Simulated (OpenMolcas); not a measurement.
**Ni²⁺ among point charges: CASSCF and CASPT2 levels and susceptibility**

How does a field of 2 point charges split the states of Ni²⁺, and what χT follows?

The numbers are computed with OpenMolcas 26.06 (state-averaged CASSCF and CASPT2, spin-orbit coupling by RASSI with atomic mean-field integrals), except any that are marked as measured or tabulated.

## 1. The atom as given

```
Species                           : Ni²⁺ (nickel, Z = 28, 26 electrons)
Basis                             : ANO-RCC-VDZP [5s4p2d1f], 34 functions
Scalar Hamiltonian                : DKH2, point nucleus
Inactive shells                   : 1s 2s 2p 3s 3p
Active space                      : 8 electrons in 5 orbitals (3d)
Some configurations of this space : 3d⁸
Orbitals                          : optimised for each spin and parity, averaged over all roots
```

Outer shells as boxes (Hund's rule):

3d8
```
3d [↑↓][↑↓][↑↓][↑ ][↑ ]
```

The ion sits among 2 point charges of -1.5 e arranged as a linear pair (D∞h), 2.22 Å from the ion.

Each step is its own input file, run in one work folder so that later steps find the files of earlier ones. Labels, J, g values, rates, χT and fits are worked out afterwards by a script from the matrices that RASSI stores. The input lists half of the charges; inversion (Group=XYZ) makes the rest.

## 2. One- and two-electron integrals

The input, a.inp:

```
&GATEWAY
Coord
1

Ni 0.0 0.0 0.0
Basis=ANO-RCC-VDZP
Group=XYZ
NoMove
AngMom=0.0 0.0 0.0
AMFI
XField
1 Angstrom 0
0.000000 0.000000 2.220000 -1.500000
&SEWARD
```

The run is started by

```sh
$ OMP_NUM_THREADS=1 MOLCAS_MEM=1689 MOLCAS_PROJECT=a pymolcas a.inp > a.log
```

What it wrote:

```text
Basis set label: NI.ANO-RCC...5S4P2D1F.

      Electronic valence basis set:
      ------------------
      Associated Effective Charge  28.000000 au
      Associated Actual Charge     28.000000 au
      Nuclear Model: Point charge

      Shell  nPrim  nBasis  Cartesian Spherical Contaminant
         s      21       5        X
         p      15       4        X
         d      10       2                 X
         f       6       1                 X
                  Relativistic Douglas-Kroll-Hess integrals:
                    - DKH order of Hamiltonian: 2
                    - DKH order of Properties : 0
                  Atomic mean-field integrals
```

## 3. Reference wave functions, triplets of even parity, 10 roots

The input, a.inp:

```
&RASSCF
FileOrb=start.orb
Symmetry=1
Spin=3
nActEl=8 0 0
Inactive=3 6
Ras2=5 0
CIRoot=10 10 1
SDav=10
CIMx=300
Iter=120 100
PrWF=0.3
OrbListing=Nothing
MaxOrb=0
>>> COPY $Project.JobIph JOB001
```

start.orb holds the contracted functions of the basis, ordered by shell, or the orbitals of the step before.

What it wrote (excerpt; [...] marks lines left out):

```text
[...]
      Number of active orbitals                  5
[...]
      Spin quantum number                      1.0
[...]
      Active orbitals                            5   0
[...]
      Number of CSFs                            10
      Number of root(s) required                10
[...]
      Convergence after 11 iterations
[...]
      Natural orbitals and occupation numbers for root  1
      sym 1:   1.098791   1.901209   2.000000   1.098791   1.901209
      Natural orbitals and occupation numbers for root  2
      sym 1:   1.213219   1.213219   2.000000   1.786781   1.786781
      Natural orbitals and occupation numbers for root  3
      sym 1:   1.213219   2.000000   1.213219   1.786781   1.786781
::    RASSCF root number  1 Total energy:  -1519.62308107
::    RASSCF root number  2 Total energy:  -1519.62288986
::    RASSCF root number  3 Total energy:  -1519.62288986
[...]
::    RASSCF root number  7 Total energy:  -1519.60791597
::    RASSCF root number  8 Total energy:  -1519.53542539
::    RASSCF root number  9 Total energy:  -1519.53542539
::    RASSCF root number 10 Total energy:  -1519.50513660
```

## 4. CASSCF: singlets of even parity, 15 roots

The input, a.inp:

```
&RASSCF
FileOrb=start.orb
Symmetry=1
Spin=1
nActEl=8 0 0
Inactive=3 6
Ras2=5 0
CIRoot=15 15 1
SDav=15
CIMx=300
Iter=120 100
PrWF=0.3
OrbListing=Nothing
MaxOrb=0
>>> COPY $Project.JobIph JOB002
```

What it wrote (excerpt; [...] marks lines left out):

```text
[...]
      Number of active orbitals                  5
[...]
      Spin quantum number                      0.0
[...]
      Active orbitals                            5   0
[...]
      Number of CSFs                            15
      Number of root(s) required                15
[...]
      Convergence after  8 iterations
[...]
      Natural orbitals and occupation numbers for root  1
      sym 1:   1.446335   2.000000   1.553665   1.446335   1.553665
      Natural orbitals and occupation numbers for root  2
      sym 1:   2.000000   1.446335   1.553665   1.553665   1.446335
      Natural orbitals and occupation numbers for root  3
      sym 1:   1.993633   1.727917   0.556899   1.993633   1.727917
::    RASSCF root number  1 Total energy:  -1519.55074164
::    RASSCF root number  2 Total energy:  -1519.55074164
::    RASSCF root number  3 Total energy:  -1519.54684127
[...]
::    RASSCF root number 12 Total energy:  -1519.49466042
::    RASSCF root number 13 Total energy:  -1519.47453757
::    RASSCF root number 14 Total energy:  -1519.47453757
::    RASSCF root number 15 Total energy:  -1519.33369282
```

## 5. RASSI: spin-orbit coupling between the states

The input, a.inp:

```
&RASSI
NrOfJobIphs=2 10 15
1 2 3 4 5 6 7 8 9 10
1 2 3 4 5 6 7 8 9 10 11 12 13 14 15
IphNames
JOB001
JOB002
EJob
SpinOrbit
DIPRint=1.0
SOCoupling=1000.0
Subsets=2
Property=9
'ANGMOM' 1 'ANGMOM' 2 'ANGMOM' 3 'MLTPL  1' 1 'MLTPL  1' 2 'MLTPL  1' 3
'AMFI' 1 'AMFI' 2 'AMFI' 3
SOProperty=3
'ANGMOM' 1 'ANGMOM' 2 'ANGMOM' 3
```

What it wrote:

```text
SPIN-FREE ENERGIES:
  (Shifted by EMIN (a.u.) =      -1519.6230810746)

 SF State       Relative EMIN(au)   Rel lowest level(eV)    D:o, cm**(-1)      L_eff

     1             0.0000000000        0.0000000000              0.0000         3.0
     2             0.0001912148        0.0052032204             41.9668         3.0
     3             0.0001912148        0.0052032204             41.9668         3.0
     4             0.0055634836        0.1513901013           1221.0435         3.0
     5             0.0055634836        0.1513901013           1221.0435         3.0
     6             0.0151651031        0.4126634779           3328.3554         3.0
     7             0.0151651031        0.4126634779           3328.3554         3.0
    11             0.0723394343        1.9684562864          15876.6707         2.0
    12             0.0723394343        1.9684562864          15876.6707         2.0
    13             0.0762398072        2.0745908415          16732.7036         2.5
    14             0.0790474149        2.1509897391          17348.9022         2.4
    15             0.0790474149        2.1509897391          17348.9022         2.4
     8             0.0876556847        2.3852326919          19238.1991         1.1
     9             0.0876556847        2.3852326919          19238.1991         1.1
    16             0.1062636368        2.8915808644          23322.1725         3.6
    17             0.1073930019        2.9223124540          23570.0395         3.7
    18             0.1073930019        2.9223124540          23570.0395         3.7
    19             0.1135126511        3.0888365923          24913.1473         4.0
    20             0.1135126511        3.0888365923          24913.1473         4.0
    10             0.1179444726        3.2094325983          25885.8196         1.1
    21             0.1284206549        3.4945040435          28185.0759         4.0
    22             0.1284206549        3.4945040435          28185.0759         4.0
    23             0.1485435047        4.0420746798          32601.5309         4.0
    24             0.1485435047        4.0420746798          32601.5309         4.0
    25             0.2893882517        7.8746554921          63513.3799         0.1
     Dipole printing threshold changed to   1.00000000E+00
Eigenvalues of complex Hamiltonian:
   -----------------------------------
  (Shifted by EMIN (a.u.) =      -1519.6230810746)

 SO State       Relative EMIN(au)   Rel lowest level(eV)    D:o, cm**(-1)     J-value

     1            -0.0046876651        0.0000000000              0.0000         4.0
     2            -0.0042919701        0.0107674101             86.8450         3.8
     3            -0.0042919701        0.0107674101             86.8450         3.8
     4            -0.0029401814        0.0475514556            383.5284         3.4
     5            -0.0029401814        0.0475514556            383.5284         3.4
     6             0.0017398434        0.1749014166           1410.6751         3.0
     7             0.0018357408        0.1775109175           1431.7221         2.7
     8             0.0018357408        0.1775109175           1431.7221         2.7
     9             0.0029148940        0.2068761746           1668.5689         2.7
    10             0.0029148940        0.2068761746           1668.5689         2.7
    11             0.0059905080        0.2905678938           2343.5881         2.0
    12             0.0064454049        0.3029462680           2443.4264         2.4
    13             0.0064454049        0.3029462680           2443.4264         2.4
    14             0.0098130383        0.3945842419           3182.5365         2.0
    15             0.0098130383        0.3945842419           3182.5365         2.0
    16             0.0104257876        0.4112580004           3317.0195         1.6
    17             0.0104257876        0.4112580004           3317.0195         1.6
    18             0.0157295174        0.5555798397           4481.0536         1.5
    19             0.0157295174        0.5555798397           4481.0536         1.5
    20             0.0199714685        0.6710092100           5412.0543         1.3
    21             0.0199714685        0.6710092100           5412.0543         1.3
    22             0.0715960730        2.0757862623          16742.3453         1.1
    23             0.0715960730        2.0757862623          16742.3453         1.1
    24             0.0759238670        2.1935515367          17692.1863         2.5
    25             0.0779957806        2.2499311772          18146.9188         2.1
    26             0.0779957806        2.2499311772          18146.9188         2.1
    27             0.0873121811        2.5034433506          20191.6323         1.1
    28             0.0873121811        2.5034433506          20191.6323         1.1
    29             0.0886115845        2.5388019198          20476.8184         1.6
    30             0.0886115845        2.5388019198          20476.8184         1.6
    31             0.0891554771        2.5536019912          20596.1891         1.3
    32             0.0891922665        2.5546030816          20604.2634         1.1
    33             0.1062410247        3.0185234250          24346.0333         3.6
    34             0.1075038955        3.0528878889          24623.2014         3.6
    35             0.1075038955        3.0528878889          24623.2014         3.6
    36             0.1136262991        3.2194869806          25966.9137         3.5
    37             0.1136262991        3.2194869806          25966.9137         3.5
    38             0.1183332601        3.3475699124          26999.9722         1.3
    39             0.1183332601        3.3475699124          26999.9722         1.3
    40             0.1184438404        3.3505789558          27024.2418         1.6
    41             0.1284987731        3.6241876135          29231.0444         2.9
Weights of the five most important spin-orbit-free states for each spin-orbit state.

 SO State  Total energy (au)           Spin-free states, spin, and weights
 -------------------------------------------------------------------------------------------------------
    1        -0.004688       1 1.0  0.5736    2 1.0  0.2126    3 1.0  0.2126   13 0.0  0.0007   16 0.0  0.0005
    2        -0.004292       3 1.0  0.4650    1 1.0  0.4351    2 1.0  0.0594    5 1.0  0.0198    4 1.0  0.0198
    3        -0.004292       2 1.0  0.4650    1 1.0  0.4351    3 1.0  0.0594    4 1.0  0.0198    5 1.0  0.0198
    4        -0.002940       3 1.0  0.4209    2 1.0  0.4209    5 1.0  0.0824    4 1.0  0.0724    6 1.0  0.0013
    5        -0.002940       2 1.0  0.4209    3 1.0  0.4209    4 1.0  0.0824    5 1.0  0.0724    7 1.0  0.0013
    6         0.001740       3 1.0  0.5000    2 1.0  0.5000    9 1.0  0.0000    8 1.0  0.0000    1 1.0  0.0000
    7         0.001836       4 1.0  0.4788    5 1.0  0.4788    7 1.0  0.0210    6 1.0  0.0209   22 0.0  0.0003
    8         0.001836       5 1.0  0.4788    4 1.0  0.4788    6 1.0  0.0210    7 1.0  0.0209   21 0.0  0.0003
    9         0.002915       1 1.0  0.5473    3 1.0  0.3354    4 1.0  0.0571    5 1.0  0.0571    2 1.0  0.0025
   10         0.002915       1 1.0  0.5473    2 1.0  0.3354    5 1.0  0.0571    4 1.0  0.0571    3 1.0  0.0025
   11         0.005991       1 1.0  0.4249    2 1.0  0.2853    3 1.0  0.2853   13 0.0  0.0038   16 0.0  0.0005
   12         0.006445       5 1.0  0.8087    3 1.0  0.0783    2 1.0  0.0783    7 1.0  0.0155    6 1.0  0.0155
```

Time for these steps: 4.7 s (1 thread, shared host).

Spin-free states, with their symmetry labels:

```tsv
state	degeneracy	E (cm-1)	free-ion L (%)
3Sigma	1	0	F (98)
3Pi	2	42	F (97)
3Delta	2	1221	F (100)
3Phi	2	3328	F (100)
1Delta	2	15877	D (98)
1Sigma	1	16733	D (77)
1Pi	2	17349	D (85)
3Pi	2	19238	P (97)
1Sigma	1	23322	G (78)
1Pi	2	23570	G (85)
1Delta	2	24913	G (98)
3Sigma	1	25886	P (98)
1Phi	2	28185	G (100)
1Gamma	2	32602	G (100)
1Sigma	1	63513	S (99)
```

With spin-orbit coupling:

| E (cm-1) | Degeneracy | 2S+1 | g |
| --- | --- | --- | --- |
| 0.0 | 1 | 3 |  |
| 86.8 | 2 | 3 | 0.00 0.00 2.79 |
| 383.5 | 2 | 3 | 0.00 0.00 5.68 |
| 1411 | 1 | 3 |  |
| 1432 | 2 | 3 | 0.00 0.00 7.92 |
| 1669 | 2 | 3 | 0.00 0.00 2.87 |
| 2344 | 1 | 3 |  |
| 2443 | 2 | 3 | 0.00 0.00 4.25 |
| 3183 | 2 | 3 | 0.00 0.00 0.34 |
| 3317 | 2 | 3 | 0.00 0.00 10.00 |
| 4481 | 2 | 3 | 0.00 0.00 6.08 |
| 5412 | 2 | 3 | 0.00 0.00 2.08 |
| 16742 | 2 | 1 | 0.00 0.00 4.14 |
| 17692 | 1 | 1 |  |
| 18147 | 2 | 1 | 0.00 0.00 2.01 |
| 20192 | 2 | 3 | 0.00 0.00 5.85 |
| 20477 | 2 | 3 | 0.00 0.00 2.00 |
| 20596 | 1 | 3 |  |
| 20604 | 1 | 3 |  |
| 24346 | 1 | 1 |  |
| 24623 | 2 | 1 | 0.00 0.00 2.03 |
| 25967 | 2 | 1 | 0.00 0.00 4.00 |
| 27000 | 2 | 3 | 0.00 0.00 3.97 |
| 27024 | 1 | 3 |  |

Principal g values are given for doublets only; a zero marks a field direction without first-order Zeeman splitting.

Powder χT (cm³ K/mol): 0.12 at 2 K, 0.31 at 5 K, 0.62 at 10 K, 1.23 at 20 K, 2.53 at 50 K, 3.16 at 100 K, 3.36 at 150 K, 3.47 at 200 K, 3.53 at 250 K, 3.57 at 300 K.

## 6. CASPT2: IPEA 0.25, imaginary shift 0.1 (closed shells correlated: 3s 3p)

The input, a.inp:

```
>>> COPY JOB001 $Project.JobIph
&CASPT2
Multistate=10 1 2 3 4 5 6 7 8 9 10
NoMult
Frozen=2 3
IPEA=0.25
Imaginary=0.1
MaxIter=60
WThr=0.0 0.3 0.05
PrWF=0.5
NoMix
>>> COPY JOB002 $Project.JobIph
&CASPT2
Multistate=15 1 2 3 4 5 6 7 8 9 10 11 12 13 14 15
NoMult
Frozen=2 3
IPEA=0.25
Imaginary=0.1
MaxIter=60
WThr=0.0 0.3 0.05
PrWF=0.5
NoMix
```

What it wrote (excerpt; [...] marks lines left out):

```text
[...]
      Active orbitals                            5   0
[...]
      E2 (Variational):          -0.4656314586
      Total energy:           -1520.0887125332
[...]
::    CASPT2 Root  1     Total energy:  -1520.08871253
::    CASPT2 Root  2     Total energy:  -1520.09040942
[...]
::    CASPT2 Root 12     Total energy:  -1519.97102634
::    CASPT2 Root 13     Total energy:  -1519.94515226
::    CASPT2 Root 14     Total energy:  -1519.94513788
::    CASPT2 Root 15     Total energy:  -1519.84160260
```

This run took 1.4 s in all on 1 thread, shared host.

SS-CASPT2: lowest energy less the reference's lowest, -0.4673 hartree; reference weights 0.926 to 0.935.

Spin-free states, with their symmetry labels:

```tsv
state	degeneracy	E (cm-1)	free-ion L (%)
3Pi	2	0	F (97)
3Sigma	1	372	F (98)
3Delta	2	2339	F (100)
3Phi	2	3290	F (100)
1Delta	2	12721	D (98)
1Pi	2	14915	D (85)
1Sigma	1	15602	D (77)
3Pi	2	16756	P (97)
1Sigma	1	20877	G (78)
1Pi	2	21449	G (85)
1Delta	2	22762	G (98)
3Sigma	1	24436	P (98)
1Phi	2	26202	G (100)
1Gamma	2	31882	G (100)
1Sigma	1	54607	S (99)
```

With spin-orbit coupling:

| E (cm-1) | Degeneracy | 2S+1 | g |
| --- | --- | --- | --- |
| 0 | 1 | 3 |  |
| 66 | 2 | 3 | 0.00 0.00 2.63 |
| 280 | 2 | 3 | 0.00 0.00 5.86 |
| 1190 | 1 | 3 |  |
| 1780 | 2 | 3 | 0.00 0.00 3.24 |
| 2300 | 2 | 3 | 0.00 0.00 7.80 |
| 2310 | 1 | 3 |  |
| 3100 | 2 | 3 | 0.00 0.00 10.00 |
| 3200 | 2 | 3 | 0.00 0.00 3.99 |
| 4000 | 2 | 3 | 0.00 0.00 0.13 |
| 4340 | 2 | 3 | 0.00 0.00 6.20 |
| 5220 | 2 | 3 | 0.00 0.00 2.17 |
| 13490 | 2 | 1 | 0.00 0.00 4.09 |
| 15550 | 2 | 1 | 0.00 0.00 2.01 |
| 16310 | 1 | 1 |  |
| 17490 | 2 | 3 | 0.00 0.00 5.89 |
| 17830 | 2 | 3 | 0.00 0.00 2.00 |
| 17950 | 1 | 3 |  |
| 18020 | 1 | 3 |  |
| 21740 | 1 | 1 |  |
| 22330 | 2 | 1 | 0.00 0.00 2.02 |
| 23640 | 2 | 1 | 0.00 0.00 4.00 |
| 25360 | 2 | 3 | 0.00 0.00 3.98 |
| 25370 | 1 | 3 |  |

Powder χT (cm³ K/mol): 0.16 at 2 K, 0.39 at 5 K, 0.79 at 10 K, 1.54 at 20 K, 2.73 at 50 K, 3.17 at 100 K, 3.31 at 150 K, 3.36 at 200 K, 3.39 at 250 K, 3.40 at 300 K.

## 7. The methods side by side

A. CASSCF
B. SS-CASPT2, IPEA 0.25, imaginary shift 0.1 (closed shells correlated: 3s 3p)

```tsv
method	ground state	first state of that spin (cm-1)	first gap with spin-orbit (cm-1)	χT at 300 K
A	3Sigma	3Pi 41.97	86.8	3.57
B	3Pi	3Sigma 372.4	65.8	3.40
```

## 8. What came out

```
                                            quantity                                                                        value
                                              method  SS-CASPT2, IPEA 0.25, imaginary shift 0.1 (closed shells correlated: 3s 3p)
                              spin-free ground state                                              3Pi, 2-fold in its orbital part
first state of the same spin within the active space                                                           3Sigma at 372 cm⁻¹
                                        lowest level                                                                       1-fold
                                          next level                                                                    65.8 cm⁻¹
                                         χT at 300 K                                                               3.40 cm³ K/mol
                           effective moment at 300 K                                                                      5.22 μB
```

Cost by method:

```tsv
method	time of its own steps	time with the reference
A. CASSCF	4.7 s	4.7 s
B. SS-CASPT2, IPEA 0.25, imaginary shift 0.1, +3s 3p	1.4 s	6.1 s
```

Times are of one thread on a shared host.

What this shows: The spin-free ground state (3Pi) comes to 97 % from free-ion F terms and keeps the highest spin of the shell. χT at 300 K is 3.40, against 1.00 cm³ K/mol for the spin alone, so orbital moment adds to it. The field of point charges can differ much from that of real complexes. Point charges carry no covalency, so the field is a model and not that of real ligands.
